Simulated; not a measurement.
# TaMnN2: from a guess to a relaxed structure, part 2 of 4

Where does this trial cell of TaMnN2 go when cell and atoms are let free?

DFT PBE, scalar-relativistic, plane waves, PAW. The steps go on from the part before.

### 4 Final relaxation

The end of the coarse run is made exact in the group found at a tolerance of 0.06 Å and reduced to its primitive cell.

The input, input.yaml:

```yaml
crystal:
  lattice:
    - [3.5850571998, 0.0, 0.0]
    - [-1.7925285999, 3.104750609, 0.0]
    - [0.0, 0.0, 5.4240298521]
  atoms:
    - { symbol: Ta, position: [0.0, 0.0, 0.4227387246] }
    - { symbol: Mn, position: [0.0, 0.0, 0.9008061023], spin: 4.48 }
    - { symbol: "N", position: [0.3333333333, 0.6666666667, 0.5365722165] }
    - { symbol: "N", position: [0.6666666667, 0.3333333333, 0.5365722165] }
basis:
  ecutwfc: 420
kpoints:
  mp_grid: { grid: [12, 12, 8] }
hamiltonian:
  xc: pbe
scf:
  occupations: { method: gaussian, width: 0.1 }
output:
  forces: true
  stress: true
  eigenvalues: true
  populations: true
magnetization:
  spin_polarized: true
relax:
  adjacent_minimum: "off"
  f_tol: 0.01
  max_steps: 80
  cell: { stress_tol: 0.05 }
```

Started as:

```sh
> dft run input.yaml --threads 1 --pin off --max-ram 2560MiB --backend cpu --events-out ev --progress --plain --runs-dir out
```

What it wrote:

```text
Warning: RAYON_NUM_THREADS=1 ignored (pool sized by the plan → 1); use --threads N
Engine: dft, x86_64-unknown-linux-gnu
Pseudopotentials: kind: paw
Pseudopotential: Ta, paw, valence charge 13, recommended cutoff 420 eV (normal), Ta.paw
Pseudopotential: Mn, paw, valence charge 15, recommended cutoff 420 eV (normal), Mn.paw
Pseudopotential: N, paw, valence charge 5, recommended cutoff 420 eV (normal), N.paw
Functional definition: PBE
  parameter kappa = 0.804
  parameter beta = 0.06672455060314922
  exchange = pbe_x(kappa = kappa, mu = beta*pi^2/3)
  correlation = pbe_c(beta = beta)
Crystal: 4 atoms, lattice volume = 60.373 Å³
Basis set: ecut = 420 eV, 1141 PW (Γ), exchange–correlation on 48×48×80 points (8 copies of the dense FFT grid, shifted against one another)
Bands: 26, of which v1, the nominal top of the filled ones, is band 19 counted from 1 (18 counted from 0)
Symmetry: 12 space group operations
Space group: P6mm (ITA 183), of the structure as read, at distance tolerance 3.9e-5 Å
Magnetic group: BNS 183.185 (UNI 1415), of the structure as read, at distance tolerance 3.9e-5 Å
k-points: 95 of 1152 (time reversal used)
Non-local potential: Ta, projectors of the file, l = 0: 3, l = 1: 2, l = 2: 2, l = 3: 1
Non-local potential: Mn, projectors of the file, l = 0: 3, l = 1: 2, l = 2: 3, l = 3: 1
Non-local potential: N, projectors of the file, l = 0: 2, l = 1: 2, l = 2: 1
PAW form: soft (Blöchl's): semilocal exchange-correlation on the pseudo side does not see the compensation charge
PAW one-centre angular grid: Ta, 590 points (default); XC on 64 Gauss nodes
PAW one-centre angular grid: Mn, 590 points (default); XC on 64 Gauss nodes
PAW one-centre angular grid: N, 110 points (default); XC on 64 Gauss nodes
Initial density: superposition of atomic densities (chi_scale 0.1, normalization cell, long waves kept (reshape's long-wave potential 0.16 eV rms))
Starting moments: Σ|m| = 4.48 μB on 1 of 4 sites
Initial wavefunctions: pseudopotential atomic-orbital guess
Functional: x = pbe(κ = 0.804, μ = 0.2195149727645171), c = pbe(β = 0.06672455060314922)
SCF iter   1: F=—  HF=-14594.902556 eV  |F-HF|=—  |Δ(HF+E_count)|=         —  Δρ=5.62e-2 (↑5.47e-2 ↓5.62e-2)  dr2=9.48e0  dr2_m=6.30e-2  M=4.011 μB ∫|m|=4.256 μB  β_m=0.30  ethr=3.10e-3  ⟨swp⟩=4.8  Hψ=17651  notcnv=0
Mixer restart at iter 1: flushing history
preconditioner: auto → Kerker (q_TF=auto, 2.526 Å⁻¹)  [metal: Δε(μ)=0.014 eV  Ē_g=7.368 eV  σ=0.100 eV  W_gap=0.08  n_scr=22 (ndim 8)  ℏωp=22.4 eV  f_vac=0.000  D(μ)=3.02/eV (n_scr^D=22)]
spin=Collinear: Kerker preconditioning applied to the charge; magnetization (m = ρ↑ − ρ↓) channel mixes plain (no charge-response kernel on spin).
SCF iter   2: F=—  HF=-14594.845094 eV  |F-HF|=—  |Δ(HF+E_count)|=   5.75e-2  Δρ=2.50e-2 (↑2.21e-2 ↓2.50e-2)  dr2=1.99e0  dr2_m=2.91e-2  M=4.111 μB ∫|m|=4.411 μB  β_m=0.39  ethr=3.10e-3  ⟨swp⟩=2.6  Hψ=11039  notcnv=0  defer=248
SCF iter   3: F=—  HF=-14594.846729 eV  |F-HF|=—  |Δ(HF+E_count)|=   1.64e-3  Δρ=1.25e-2 (↑1.10e-2 ↓1.25e-2)  dr2=4.47e-1  dr2_m=1.09e-2  M=4.184 μB ∫|m|=4.474 μB  β_m=0.60  ethr=3.10e-3  ⟨swp⟩=2.1  Hψ=7889  notcnv=0  defer=217
SCF iter   4: F=—  HF=-14594.753678 eV  |F-HF|=—  |Δ(HF+E_count)|=   9.31e-2  Δρ=6.41e-3 (↑5.10e-3 ↓6.41e-3)  dr2=6.22e-2  dr2_m=1.13e-3  M=4.294 μB ∫|m|=4.578 μB  β_m=0.80  ethr=1.18e-3  ⟨swp⟩=2.2  Hψ=7640  notcnv=0  defer=212
SCF iter   5: F=—  HF=-14594.782031 eV  |F-HF|=—  |Δ(HF+E_count)|=         —  Δρ=3.58e-3 (↑1.97e-3 ↓3.58e-3)  dr2=1.69e-2  dr2_m=7.01e-4  M=4.295 μB ∫|m|=4.608 μB  β_m=0.80  ethr=1.64e-4  ⟨swp⟩=2.4  Hψ=8194  notcnv=0  defer=181
Mixer restart at iter 5: flushing history
SCF iter   6: F=—  HF=-14594.784524 eV  |F-HF|=—  |Δ(HF+E_count)|=   2.49e-3  Δρ=2.88e-3 (↑2.88e-3 ↓8.71e-4)  dr2=4.37e-3  dr2_m=9.85e-4  M=4.292 μB ∫|m|=4.615 μB  β_m=0.70  ethr=4.44e-5  ⟨swp⟩=2.0  Hψ=9421  notcnv=0  defer=183
SCF iter   7: F=—  HF=-14594.782458 eV  |F-HF|=—  |Δ(HF+E_count)|=   2.07e-3  Δρ=7.84e-4 (↑4.00e-4 ↓7.84e-4)  dr2=9.59e-4  dr2_m=6.96e-5  M=4.288 μB ∫|m|=4.618 μB  β_m=0.79  ethr=1.15e-5  ⟨swp⟩=2.0  Hψ=9249  notcnv=0  defer=183
SCF iter   8: F=—  HF=-14594.782542 eV  |F-HF|=—  |Δ(HF+E_count)|=   8.41e-5  Δρ=4.12e-4 (↑4.12e-4 ↓2.90e-4)  dr2=3.21e-4  dr2_m=1.94e-5  M=4.277 μB ∫|m|=4.619 μB  β_m=0.89  ethr=2.52e-6  ⟨swp⟩=2.0  Hψ=5957  notcnv=0  defer=183
SCF iter   9: F=—  HF=-14594.782563 eV  |F-HF|=—  |Δ(HF+E_count)|=   2.14e-5  Δρ=2.42e-4 (↑1.16e-4 ↓2.42e-4)  dr2=8.24e-5  dr2_m=3.76e-6  M=4.279 μB ∫|m|=4.622 μB  β_m=0.88  ethr=8.45e-7  ⟨swp⟩=2.0  Hψ=6753  notcnv=0  defer=183
SCF iter  10: F=—  HF=-14594.782560 eV  |F-HF|=—  |Δ(HF+E_count)|=   2.96e-6  Δρ=1.17e-4 (↑5.88e-5 ↓1.17e-4)  dr2=1.44e-5  dr2_m=2.64e-6  M=4.277 μB ∫|m|=4.623 μB  β_m=0.94  ethr=2.17e-7  ⟨swp⟩=2.2  Hψ=6661  notcnv=0  defer=183
SCF iter  11: F=—  HF=-14594.782566 eV  |F-HF|=—  |Δ(HF+E_count)|=   5.16e-6  Δρ=5.94e-5 (↑3.45e-5 ↓5.94e-5)  dr2=4.11e-6  dr2_m=7.89e-7  M=4.275 μB ∫|m|=4.624 μB  β_m=0.97  ethr=3.80e-8  ⟨swp⟩=2.1  Hψ=6415  notcnv=0  defer=183
SCF iter  12: F=—  HF=-14594.782567 eV  |F-HF|=—  |Δ(HF+E_count)|=   1.17e-6  Δρ=1.93e-5 (↑1.93e-5 ↓1.31e-5)  dr2=2.95e-7  dr2_m=1.11e-7  M=4.274 μB ∫|m|=4.625 μB  β_m=0.99  ethr=1.08e-8  ⟨swp⟩=2.0  Hψ=6855  notcnv=0  defer=183
SCF iter  13: F=—  HF=-14594.782567 eV  |F-HF|=—  |Δ(HF+E_count)|=   1.39e-7  Δρ=6.10e-6 (↑6.10e-6 ↓4.47e-6)  dr2=3.56e-8  dr2_m=9.03e-9  M=4.274 μB ∫|m|=4.626 μB  β_m=0.99  ethr=7.76e-10  ⟨swp⟩=2.0  Hψ=7039  notcnv=0  defer=183
SCF iter  14: F=-14594.782567 eV  HF=-14594.782567 eV  |F-HF|=1.57e-9  |Δ(HF+E_count)|=   8.46e-9  Δρ=1.50e-6 (↑8.36e-7 ↓1.50e-6)  dr2=2.44e-9  dr2_m=3.68e-10  M=4.274 μB ∫|m|=4.626 μB  ethr=9.37e-11  ⟨swp⟩=5.9  Hψ=19042  notcnv=0
SCF 1 converged in 14 iterations: F = -14594.782567 eV  dr2 = 2.44e-9
relax step   1: F+E_penalty+E_count = -14594.78256690 eV  Δ(F+E_penalty+E_count) = +0.000e0 eV  max|allowed force component| = 3.271e-1 eV/Å  Δτ_max = 0.0000 Å  P = -0.367 GPa  Ω = 60.373 Å³  (14 SCF iters, dr2 threshold 1.00e-7 eV, accepted)
[... from here on, the SCF cycles and remarks between the steps are left out ...]
relax step   2: F+E_penalty+E_count = -14594.79175565 eV  Δ(F+E_penalty+E_count) = -9.189e-3 eV  max|allowed force component| = 1.064e-1 eV/Å  Δτ_max = 0.0249 Å  P = -0.139 GPa  Ω = 59.573 Å³  energy of the carried Pulay correction = +1.606e-3 eV  (12 SCF iters, dr2 threshold 4.00e-7 eV, accepted)
relax step   3: F+E_penalty+E_count = -14594.79366958 eV  Δ(F+E_penalty+E_count) = -1.914e-3 eV  max|allowed force component| = 1.764e-2 eV/Å  Δτ_max = 0.0177 Å  P = -0.170 GPa  Ω = 59.389 Å³  energy of the carried Pulay correction = +1.979e-3 eV  (8 SCF iters, dr2 threshold 4.00e-7 eV, accepted)
relax step   4: F+E_penalty+E_count = -14594.79427738 eV  Δ(F+E_penalty+E_count) = -6.078e-4 eV  max|allowed force component| = 1.106e-2 eV/Å  Δτ_max = 0.0015 Å  P = -0.019 GPa  Ω = 59.236 Å³  energy of the carried Pulay correction = +2.290e-3 eV  (8 SCF iters, dr2 threshold 4.00e-7 eV, accepted)
relax step   5: F+E_penalty+E_count = -14594.79439238 eV  Δ(F+E_penalty+E_count) = -1.150e-4 eV  max|allowed force component| = 1.756e-3 eV/Å  Δτ_max = 0.0013 Å  P = +0.006 GPa  Ω = 59.194 Å³  energy of the carried Pulay correction = +2.376e-3 eV  (9 SCF iters, dr2 threshold 5.26e-8 eV, accepted)
relax step   6: F+E_penalty+E_count = -14594.79222551 eV  Δ(F+E_penalty+E_count) = +2.167e-3 eV  max|allowed force component| = 1.715e-3 eV/Å  Δτ_max = 0.0000 Å  P = -0.051 GPa  Ω = 59.194 Å³  stress off target by 5.74e-2 GPa  SCF on the basis re-selected at this cell (its energy is not comparable with the rows above)  (11 SCF iters)
relax step   7: F+E_penalty+E_count = -14594.79231837 eV  Δ(F+E_penalty+E_count) = -9.286e-5 eV  max|allowed force component| = 1.763e-3 eV/Å  Δτ_max = 0.0007 Å  P = +0.001 GPa  Ω = 59.151 Å³  energy of the carried Pulay correction = +8.553e-5 eV  (8 SCF iters, dr2 threshold 8.23e-9 eV, accepted)
relax step   8: F+E_penalty+E_count = -14594.79224180 eV  Δ(F+E_penalty+E_count) = +7.658e-5 eV  max|allowed force component| = 1.822e-3 eV/Å  Δτ_max = 0.0000 Å  P = +0.000 GPa  Ω = 59.151 Å³  stress off target by 6.43e-4 GPa  SCF on the basis re-selected at this cell (its energy is not comparable with the rows above)  (8 SCF iters)
basis re-selected at this cell: Δ(F+E_penalty+E_count) = +7.658e-5 eV, ΔP = -0.001 GPa vs the last step (what re-selecting the basis moved, of the pressure what is left beyond the Pulay correction that the steps carried, after the strain that the cell walked since its last selection, with what the two solves' SCF thresholds leave and, on support functions, any second-order correction that the steps lacked; it is no measure of the basis error at this ecutwfc). This SCF's stress stands 6.43e-4 GPa from its target on what of the cell is left free (relax.cell.stress_tol is 5.00e-2 GPa) and its largest allowed force component is 1.82e-3 eV/Å (relax.f_tol is 1.00e-2 eV/Å): within both
SCF converged after 8 iterations
Magnetization: 4.2059 μB (21.1029 up, 16.8971 down)
Absolute magnetization: 4.6179 μB (∫|ρ↑−ρ↓|, with the PAW one-centre terms)
Spin contamination: 0.3182 ħ² per cell (⟨S²⟩ above its minimum at these occupations)
Per-site moments (μB) at R_I (Å): [(-0.028261160652132772, 0.892336708713782), (4.035820612717909, 1.0666741648887192), (-0.05822706011583104, 0.8480209319608247), (-0.058227060115831224, 0.8480209319608247)]
Free energy (F): -14594.792242 eV
Harris-Foulkes:  -14594.792242 eV  (|F-HF|=3.64e-12)
Internal energy: -14594.780747 eV  (E = F + TS)
E sigma→0 (E₀):  -14594.786494 eV
Entropy (-TS):   -0.011495 eV (-2.874 meV/atom)
Fermi energy:    11.028134 eV
--- Per-component energies (eV) ---
  E_band       = -481.135406
  E_kinetic    = 918.534182
  E_local      = -3725.880594  (includes V_loc(G=0)·N_el)
  E_nonlocal   = 361.265825
  E_hartree    = 1459.388025
  E_xc         = -446.444530
  E_vxc        = -494.428913  (∫ρ·V_xc dr)
  E_paw        = -9956.829025  (= ΣΔE_a)
  E_vpaw       = -459.402381  (= ΣTr[D̂ρ^β])
  E_aug_tail   = 0.000359  (compensation charges beyond the density's cutoff)
  E_ewald      = -3204.814988
  E_smearing   = -0.011495  (= −TS)
  E_closure    = -0.000000  (closes the sum)
  Σ components = -14594.792242   (vs F -14594.792242, Δ=0.00e0)
--- Forces (eV/Å), atoms counted from 1 ---
  atom   1  Ta     0.00000000    -0.00000000    -0.00182209
  atom   2  Mn     0.00000000     0.00000000     0.00072000
  atom   3  N      0.00000000    -0.00000000     0.00055151
  atom   4  N     -0.00000000     0.00000000     0.00055151
  max |Σ_I F_I| component: 9.26e-7 eV/Å
--- Stress (GPa, compression-positive) ---
        0.000476      -0.000000       0.000000
       -0.000000       0.000476      -0.000000
        0.000000      -0.000000      -0.000643
  P = ⅓ Tr σ = 0.0001 GPa (0.001 kbar)
--- Band table (eV; the first three rows and the last of 190) ---
  k-point 0 ↑: bands = ["-70.3399", "-56.7989", "-39.1839", "-39.1839", "-38.9160", "-23.4003", "-23.2981", "-23.2981", "-6.1694", "0.8606", "4.2965", "4.2965", "4.7514", "7.3075", "7.9294", "8.0616", "8.0616", "8.4189", "8.4189", "10.4187", "10.4187", "11.3751", "15.8448", "15.8448", "15.9062", "16.7222"]
[... 3 lines left out ...]
--- Relaxed structure (6 steps of the walk, 6 accepted, 2 SCFs on fresh bases) ---
  F+E_penalty+E_count = -14594.79224180 eV   max|allowed force component| = 1.822e-3 eV/Å   (the final SCF, on the basis selected at the relaxed cell)
  cell:  # Å, volume = 59.1514 Å³
    - [3.5607644606983233, 8.9901194172335e-19, -3.872079765607266e-33]
    - [-1.7803822303491617, 3.0837124798575446, 1.1231139573501573e-33]
    - [-5.85828204908339e-33, -1.4201895876565791e-33, 5.38701232919899]
  atoms:
    - { symbol: Ta, position: [2.0760077476348512e-34, 3.2566648601811403e-34, 0.4166791863821045] }
    - { symbol: Mn, position: [-7.512661307858972e-34, -8.78782581318718e-35, 0.8966997627877823] }
    - { symbol: N, position: [0.33333333333333337, 0.6666666666666669, 0.5416551553650569] }
    - { symbol: N, position: [0.6666666666666667, 0.33333333333333337, 0.5416551553650569] }
--- Löwdin populations: 4 sites ---
  site symbol       q [e]    m [muB]
     0     Ta     12.3467    -0.0334
     1     Mn     14.3098     4.4094
     2      N      5.5405    -0.0767
     3      N      5.5405    -0.0767
  spilling = 0.006911 (of n_electrons = 38.000000)
```

It took 5.3 min on 1 thread of Intel Xeon at 2.70GHz, shared host; peak memory 0.61 GiB.

Step by step:

| step | E - E(step 1) (eV/cell) | largest force component (eV/Å) | pressure (GPa) | volume (Å³) |
| --- | --- | --- | --- | --- |
| 1 | 0.0000 | 0.3271 | -0.37 | 60.37 |
| 2 | -0.0092 | 0.1064 | -0.14 | 59.57 |
| 3 | -0.0111 | 0.0176 | -0.17 | 59.39 |
| 4 | -0.0117 | 0.0111 | -0.02 | 59.24 |
| 5 | -0.0118 | 0.0018 | 0.01 | 59.19 |
| 6 | -0.0097 | 0.0017 | -0.05 | 59.19 |
| 7 | -0.0098 | 0.0018 | 0.00 | 59.15 |
| 8 | -0.0097 | 0.0018 | 0.00 | 59.15 |

Step 1 is the start. Steps 6, 8 each repeat the geometry before them on a plane-wave basis chosen anew, so the energy can jump there without any move.

|  | before | after | change |
| --- | --- | --- | --- |
| a (Å) | 3.585 | 3.561 | -0.7 % |
| b (Å) | 3.585 | 3.561 | -0.7 % |
| c (Å) | 5.424 | 5.387 | -0.7 % |
| volume (Å³/atom) | 15.09 | 14.79 | -2.0 % |
| shortest distance (Å) | 2.070 | 2.056 | -0.7 % |
| space group (0.01 Å) | P6mm | P6mm | same |

Forces and stress were held to the start's 12 operations: a distortion of lower symmetry was not tested.

Per atom:

| atom | moment in the atom's sphere (μB) | Löwdin electrons |
| --- | --- | --- |
| Ta1 | -0.03 | 12.35 |
| Mn2 | 4.04 | 14.31 |
| N3 | -0.06 | 5.54 |
| N4 | -0.06 | 5.54 |

The Löwdin counts miss 0.26 of the 38 electrons, which the atomic orbitals do not span, so they are no charges.

[end of part 2 of 4]
